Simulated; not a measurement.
# CdTeN2: the cost of one run

Method: DFT PBE+D3(BJ), scalar-relativistic, plane waves, PAW.

12 further runs of the same task are left out: 12 set aside as unsound or not needed. Runs told in other sessions of the task aren't counted.

### 1 Starting point

It takes space group P3m1 (No. 156, trigonal). Conventional cell: a = 4.680 Å, b = 4.680 Å, c = 28.000 Å, α = 90.00°, β = 90.00°, γ = 120.00°. Cd (site symmetry 3m) is surrounded by 3 Te at 2.75 Å. Te (site symmetry 3m) is surrounded by 3 Cd at 2.75 Å.

As a file:

```cif
data_structure
_symmetry_space_group_name_H-M 'P 1'
_symmetry_Int_Tables_number 1
_cell_length_a 4.6795
_cell_length_b 4.6795
_cell_length_c 28.0000
_cell_angle_alpha 90.000
_cell_angle_beta 90.000
_cell_angle_gamma 120.000
_cell_volume 531.00
loop_
_atom_site_label
_atom_site_type_symbol
_atom_site_fract_x
_atom_site_fract_y
_atom_site_fract_z
_atom_site_occupancy
Cd1 Cd 0.33333 0.66667 0.50946 1
Te1 Te 0.66667 0.33333 0.49054 1
```

This sheet was relaxed beforehand with the same method; its gap on the mesh is 1.29 eV.

### 2 The grid

Atoms count from 1 in the order of the input.

N2 stands on one site of a rigid substrate while its tilt and height are varied at a fixed bond length.

- tilt of the N3-N4 axis from the surface normal: 7 values from 0 to 90 °
- height of N3 above the plane of Cd1: 6 values from 1.38 to 2.93 Å

Nothing else is relaxed. Points are written as (first, second).

### 3 The run at (0°, 2.43 Å)

A dipole layer in the vacuum cancels the field that periodic copies would set up if the slab's two faces differ.

Contents of input.yaml:

```yaml
crystal:
  lattice:
    - [4.6795456518, 0.0, 0.0]
    - [-2.3397728259, 4.0526054126, 0.0]
    - [0.0, 0.0, 18.5299552289]
  atoms:
    - { symbol: Cd, position: [0.3333333333, 0.6666666667, 0.2444666041] }
    - { symbol: Te, position: [0.6666666667, 0.3333333333, 0.2158666845] }
    - { symbol: "N", position: [0.0, 0.5, 0.375605615] }
    - { symbol: "N", position: [0.0, 0.5, 0.4360482866] }
basis:
  ecutwfc: 420
kpoints:
  mp_grid: { grid: [6, 6, 1] }
hamiltonian:
  xc: pbe
  pseudopotentials: { kind: paw, paw: { folder: soft_1 } }
  dispersion: d3bj
scf:
  occupations: { method: gaussian, width: 0.05 }
output:
  forces: true
  eigenvalues: true
  write_density: true
  write_potential: true
  elf: true
  volumetric_format: npy
efield:
  axis: 3
  dipole_correction: true
  ramp_width: 0.04
```

The run is started by

```
$ dft run input.yaml --threads 1 --pin off --max-ram 3072MiB --backend cpu --events-out ev --progress --plain --runs-dir out
```

Q: Estimate wall time and peak memory on 1 thread of Intel Xeon 6975P-C (Granite Rapids), shared host.

About 7.6 s, with a peak of 0.54 GiB.
